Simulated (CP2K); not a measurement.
# A workflow on SiBrCl3 (SMILES Cl[Si](Cl)(Cl)Br), part 2 of 3

CP2K 2026.2.

## (3) The doublet cation: energy and gradient at UB3LYP/pcseg-1 (run 2)

Contents of job.inp:

```
&GLOBAL
   PROJECT job
   RUN_TYPE ENERGY_FORCE
   PRINT_LEVEL MEDIUM
&END GLOBAL

&FORCE_EVAL
   METHOD QUICKSTEP
   &DFT
      BASIS_SET_FILE_NAME ./pcseg_1.basis
      POTENTIAL_FILE_NAME POTENTIAL
      CHARGE 1
      MULTIPLICITY 2
      UKS T
      &QS
         METHOD GAPW
         EPS_DEFAULT 1.0E-10
      &END QS
      ! plane-wave cutoff in Ry
      &MGRID
         CUTOFF 200
         REL_CUTOFF 50
         NGRIDS 4
      &END MGRID
      ! isolated system
      &POISSON
         PERIODIC NONE
         POISSON_SOLVER WAVELET
      &END POISSON
      ! SCF settings
      &SCF
         SCF_GUESS ATOMIC
         EPS_SCF 1.0E-06
         MAX_SCF 40
         &OT ON
            MINIMIZER DIIS
            PRECONDITIONER FULL_SINGLE_INVERSE
         &END OT
         &OUTER_SCF
            EPS_SCF 1.0E-06
            MAX_SCF 10
         &END OUTER_SCF
      &END SCF
      ! exchange and correlation
      &XC
         &XC_FUNCTIONAL
            &HYB_GGA_XC_B3LYP
            &END HYB_GGA_XC_B3LYP
         &END XC_FUNCTIONAL
         &HF
            FRACTION 0.2
            &SCREENING
               EPS_SCHWARZ 1.0E-09
               SCREEN_ON_INITIAL_P F
            &END SCREENING
            &INTERACTION_POTENTIAL
               POTENTIAL_TYPE COULOMB
            &END INTERACTION_POTENTIAL
            &MEMORY
               MAX_MEMORY 1750
            &END MEMORY
         &END HF
      &END XC
      &PRINT
         &MOMENTS
            PERIODIC F
            REFERENCE COM
            MAX_MOMENT 1
         &END MOMENTS
         &MO_CUBES
            NLUMO 5
            NHOMO -1
            WRITE_CUBE F
         &END MO_CUBES
         &HIRSHFELD OFF
         &END HIRSHFELD
      &END PRINT
   &END DFT
   ! atoms, cell and kinds
   &SUBSYS
      ! box in angstrom
      &CELL
         ABC [angstrom] 10.2 10.2 10.2
         PERIODIC NONE
      &END CELL
      &COORD
         Cl     4.044700     4.434200     6.717200
         Si     4.901000     4.609300     4.892400
         Cl     6.588100     3.493700     4.836400
         Cl     3.611900     3.942200     3.482800
         Br     5.392000     6.706300     4.507700
      &END COORD
      &KIND Cl
         BASIS_SET pcseg-1
         POTENTIAL ALL
      &END KIND
      &KIND Si
         BASIS_SET pcseg-1
         POTENTIAL ALL
      &END KIND
      &KIND Br
         BASIS_SET pcseg-1
         POTENTIAL ALL
      &END KIND
   &END SUBSYS
   ! extra output
   &PRINT
      &FORCES ON
      &END FORCES
   &END PRINT
&END FORCE_EVAL
```

Launch:

```sh
OMP_NUM_THREADS=2 cp2k.psmp -i job.inp > job.out 2>&1
```

The program printed:

```text
CP2K| version string:                                       CP2K version 2026.2
 CP2K| Input file name                                                   job.inp

 GLOBAL| Basis set file name                                     ./pcseg_1.basis
 GLOBAL| Potential file name                                           POTENTIAL
 GLOBAL| Coordinate file name                                      __STD_INPUT__
 GLOBAL| Method name                                                        CP2K
 GLOBAL| Project name                                                        job
 GLOBAL| Run type                                                   ENERGY_FORCE
 GLOBAL| FFT library                                                       FFTW3
 GLOBAL| Diagonalization library                                       ScaLAPACK
 GLOBAL| Global print level                                               MEDIUM
 GLOBAL| Total number of message passing processes                             1
 GLOBAL| Number of threads for this process                                    2
 GLOBAL| CPU model name                          Intel(R) Xeon(R) Platinum 8488C

 CELL| Volume [angstrom^3]:                                          1061.208000
 CELL| Vector a [angstrom]:      10.200     0.000     0.000   |a| =    10.200000
 CELL| Vector b [angstrom]:       0.000    10.200     0.000   |b| =    10.200000
 CELL| Vector c [angstrom]:       0.000     0.000    10.200   |c| =    10.200000
 CELL| Angle (b,c), alpha [degree]:                                    90.000000
 CELL| Angle (a,c), beta  [degree]:                                    90.000000
 CELL| Angle (a,b), gamma [degree]:                                    90.000000
 CELL| Numerically orthorhombic:                                             YES
 CELL| Periodicity                                                          NONE

 GENERATE|  Preliminary Number of Bonds generated:                             0
 GENERATE|  Achieved consistency in connectivity generation.

 DFT| Spin unrestricted (spin-polarized) Kohn-Sham calculation               UKS
 DFT| Multiplicity                                                             2
 DFT| Number of spin states                                                    2
 DFT| Charge                                                                   1
 DFT| Self-interaction correction (SIC)                                       NO
 DFT| Cutoffs: density                                              1.000000E-10
 DFT|          gradient                                             1.000000E-10
 DFT|          tau                                                  1.000000E-10
 DFT|          cutoff_smoothing_range                               0.000000E+00
 DFT| XC density smoothing                                                  NONE
 DFT| XC derivatives                                                          PW

 FUNCTIONAL| HYB_GGA_XC_B3LYP:
 FUNCTIONAL| {scale=1.000, spin-polarized}

 QS| Method:                                                                GAPW
 QS| Density plane wave grid type                        NON-SPHERICAL FULLSPACE
 QS| Number of grid levels:                                                    4
 QS| Density cutoff [a.u.]:                                                100.0
 QS| Multi grid cutoff [a.u.]: 1) grid level                               100.0
 QS|                           2) grid level                                33.3
 QS|                           3) grid level                                11.1
 QS|                           4) grid level                                 3.7
 QS| Grid level progression factor:                                          3.0
 QS| Relative density cutoff [a.u.]:                                        25.0
 QS| Interaction thresholds: eps_pgf_orb:                                1.0E-05
 QS|                         eps_filter_matrix:                          0.0E+00
 QS|                         eps_core_charge:                            1.0E-12
 QS|                         eps_rho_gspace:                             1.0E-10
 QS|                         eps_rho_rspace:                             1.0E-10
 QS|                         eps_gvg_rspace:                             1.0E-05
 QS|                         eps_ppl:                                    1.0E-02
 QS|                         eps_ppnl:                                   1.0E-07
 QS| GAPW|      One center basis from orbital basis primitives
 QS| GAPW|                   eps_fit:                                    1.0E-04
 QS| GAPW|                   eps_iso:                                    1.0E-12
 QS| GAPW|                   eps_svd:                                    1.0E-08
 QS| GAPW|                   eps_cpc:                                    1.0E-10
 QS| GAPW|   atom-r-grid: quadrature:                                     GC_LOG
 QS| GAPW|      atom-s-grid:  max l :                                          4
 QS| GAPW|      max_l_rho0 :                                                   2

 ATOMIC KIND INFORMATION

  1. Atomic kind: Cl                                    Number of atoms:       3

     Orbital Basis Set                                                   pcseg-1

       Number of orbital shell sets:                                           8
       Number of orbital shells:                                               8
       Number of primitive Cartesian functions:                               22
[... 208 lines left out ...]
  Step     Update method      Time    Convergence         Total energy    Change
[... 20 lines left out ...]
  Hartree energy:                                             188.52756744258278
[... 1 line left out ...]
  Hartree-Fock Exchange energy:                               -38.28486714532167
[... 6 lines left out ...]
  outer SCF iter =    1 RMS gradient =   0.12E-01 energy =      -4241.9253453696
[... 32 lines left out ...]
  Core Hamiltonian energy:                                  -2053.73299595581557
[... 1 line left out ...]
  Exchange-correlation energy:                                -28.17726775623709
[... 5 lines left out ...]
  Total energy:                                             -3417.98012387018889
[... 15 lines left out ...]
  Step     Update method      Time    Convergence         Total energy    Change
[... 19 lines left out ...]
  Hartree energy:                                             186.57113688235475
[... 1 line left out ...]
  Hartree-Fock Exchange energy:                               -38.18081174939174
[... 6 lines left out ...]
  outer SCF iter =    3 RMS gradient =   0.37E-02 energy =      -4235.7154645728
[... 32 lines left out ...]
  Core Hamiltonian energy:                                  -1688.84648837460600
[... 1 line left out ...]
  Exchange-correlation energy:                                -28.27788663755096
[... 5 lines left out ...]
  Total energy:                                             -3078.44811296961961
[... 15 lines left out ...]
  Step     Update method      Time    Convergence         Total energy    Change
[... 19 lines left out ...]
  Hartree energy:                                             190.78647271394860
[... 1 line left out ...]
  Hartree-Fock Exchange energy:                               -37.82697103481334
[... 6 lines left out ...]
  outer SCF iter =    5 RMS gradient =   0.33E-02 energy =      -4232.9753650063
[... 32 lines left out ...]
  Core Hamiltonian energy:                                  -1911.05805069625194
[... 1 line left out ...]
  Exchange-correlation energy:                                -27.66609521602181
[... 5 lines left out ...]
  Total energy:                                             -3271.11542265391472
[... 15 lines left out ...]
  Step     Update method      Time    Convergence         Total energy    Change
[... 19 lines left out ...]
  Hartree energy:                                             201.47730804529377
[... 1 line left out ...]
  Hartree-Fock Exchange energy:                               -35.58570866389631
[... 6 lines left out ...]
  outer SCF iter =    7 RMS gradient =   0.50E+00 energy =      -3988.8198604917
[... 32 lines left out ...]
  Core Hamiltonian energy:                                  -3012.22748737859638
[... 1 line left out ...]
  Exchange-correlation energy:                                -25.66378913800598
[... 5 lines left out ...]
  Total energy:                                             -4221.49283156898400
[... 15 lines left out ...]
  Step     Update method      Time    Convergence         Total energy    Change
[... 7 lines left out ...]
  Leaving inner SCF loop after reaching    40 steps.

  Electronic density on regular grids:        -49.5113485234       49.4886514766
  Core density on regular grids:              100.0000000000        0.0000000000
  Hard and soft densities (Lebedev):         -102.9053850662      -53.4167319220
  Total Rho_soft + Rho1_hard - Rho1_soft      -99.0000016676
  Total charge density (r-space):               0.9999983324
  Total Rho_soft + Rho0_soft (g-space):         0.9999996561

  Overlap energy of the core charge distribution:               0.00000010211030
  Self energy of the core charge distribution:              -1413.31992628085686
  Core Hamiltonian energy:                                  -3030.82698249770328
  Hartree energy:                                             185.63161763991249
  Exchange-correlation energy:                                -25.84659807304885
  Hartree-Fock Exchange energy:                               -38.24745187478466

  GAPW| Exc from hard and soft atomic rho1:                  -132.59035871124834
  GAPW| local Eh = 1 center integrals:                        215.69049573075785

  Total energy:                                             -4239.50920396486163

  outer SCF iter =    9 RMS gradient =   0.34E-02 energy =      -4239.5092039649

  ----------------------------------- OT ---------------------------------------
  Minimizer      : DIIS                : direct inversion
                                         in the iterative subspace
                                         using   7 DIIS vectors
                                         safer DIIS on
  Preconditioner : FULL_SINGLE_INVERSE : inversion of
                                         H + eS - 2*(Sc)(c^T*H*c+const)(Sc)^T
  Precond_solver : DEFAULT
  stepsize       :    0.08000000                  energy_gap     :    0.08000000
  eps_taylor     :   0.10000E-15                  max_taylor     :             4
  ----------------------------------- OT ---------------------------------------

  Step     Update method      Time    Convergence         Total energy    Change
  ------------------------------------------------------------------------------
     1 OT DIIS     0.80E-01    2.5     0.03563435     -4239.6432783994 -1.34E-01
     2 OT DIIS     0.80E-01    1.2     3.67982793     -4231.7188761322  7.92E+00
     3 OT DIIS     0.80E-01    1.3     0.86269180     -4239.0736831174 -7.35E+00
[... 36 lines of this table left out ...]
    40 OT SD       0.80E-01    1.2     7.45174105     -3446.2508910194 -1.60E+02

  Leaving inner SCF loop after reaching    40 steps.

  Electronic density on regular grids:        -56.6329000068       42.3670999932
  Core density on regular grids:              100.0000000000        0.0000000000
  Hard and soft densities (Lebedev):         -101.6803475235      -59.3132446394
  Total Rho_soft + Rho1_hard - Rho1_soft      -99.0000028909
  Total charge density (r-space):               0.9999971091
  Total Rho_soft + Rho0_soft (g-space):         0.9999979276

  Overlap energy of the core charge distribution:               0.00000010211030
  Self energy of the core charge distribution:              -1413.31992628085686
  Core Hamiltonian energy:                                  -2090.73794170835390
  Hartree energy:                                             282.00264173586999
  Exchange-correlation energy:                                -27.57712645984863
  Hartree-Fock Exchange energy:                               -26.55172459888743

  GAPW| Exc from hard and soft atomic rho1:                   -96.40564708376009
  GAPW| local Eh = 1 center integrals:                        -73.66116672569656

  Total energy:                                             -3446.25089101942376

  outer SCF iter =   10 RMS gradient =   0.75E+01 energy =      -3446.2508910194

  ----------------------------------- OT ---------------------------------------
  Minimizer      : DIIS                : direct inversion
                                         in the iterative subspace
                                         using   7 DIIS vectors
                                         safer DIIS on
  Preconditioner : FULL_SINGLE_INVERSE : inversion of
                                         H + eS - 2*(Sc)(c^T*H*c+const)(Sc)^T
  Precond_solver : DEFAULT
  stepsize       :    0.08000000                  energy_gap     :    0.08000000
  eps_taylor     :   0.10000E-15                  max_taylor     :             4
  ----------------------------------- OT ---------------------------------------

  Step     Update method      Time    Convergence         Total energy    Change
  ------------------------------------------------------------------------------
     1 OT DIIS     0.80E-01    2.4     0.74186533     -2804.5192065321  6.42E+02
     2 OT DIIS     0.80E-01    1.2     0.70719095     -3253.2052133313 -4.49E+02
     3 OT DIIS     0.80E-01    1.2     0.67116989     -2860.3199436967  3.93E+02
[... 36 lines of this table left out ...]
    40 OT SD       0.80E-01    1.2     0.46524899     -3878.2573986724  3.14E+02

  Leaving inner SCF loop after reaching    40 steps.

  Electronic density on regular grids:        -50.1206293874       48.8793706126
  Core density on regular grids:              100.0000000000        0.0000000000
  Hard and soft densities (Lebedev):         -101.0775612044      -52.1981864730
  Total Rho_soft + Rho1_hard - Rho1_soft      -99.0000041188
  Total charge density (r-space):               0.9999958812
  Total Rho_soft + Rho0_soft (g-space):         0.9999965658

  Overlap energy of the core charge distribution:               0.00000010211030
  Self energy of the core charge distribution:              -1413.31992628085686
  Core Hamiltonian energy:                                  -2625.11795553166257
  Hartree energy:                                             201.64879430598310
  Exchange-correlation energy:                                -24.92995480690095
  Hartree-Fock Exchange energy:                               -35.46517816235261

  GAPW| Exc from hard and soft atomic rho1:                  -125.28963068589697
  GAPW| local Eh = 1 center integrals:                        144.21645238719356

  Total energy:                                             -3878.25739867238281

  outer SCF iter =   11 RMS gradient =   0.47E+00 energy =      -3878.2573986724
  outer SCF loop FAILED to converge after   11 iterations or  440 steps

 *******************************************************************************
 *   ___                                                                       *
 *  /   \                                                                      *
 * [ABORT]                                                                     *
 *  \___/     SCF run NOT converged. To continue the calculation regardless,   *
 *    |             please set the keyword IGNORE_CONVERGENCE_FAILURE.         *
 *  O/|                                                                        *
 * /| |                                                                        *
 * / \                                                            qs_scf.F:702 *
 *******************************************************************************

 ===== Routine Calling Stack =====

            4 scf_env_do_scf
            3 qs_energies
            2 qs_forces
            1 CP2K
```

It took 9 min on 2 threads of Intel Xeon Platinum 8488C (Sapphire Rapids), shared host; peak memory 0.77 GiB.

The iterations ended before the threshold was met.

Runs 3 to 6 aren't shown in full; the table further down has their settings and results.

(Continued in part 3 of 3.)
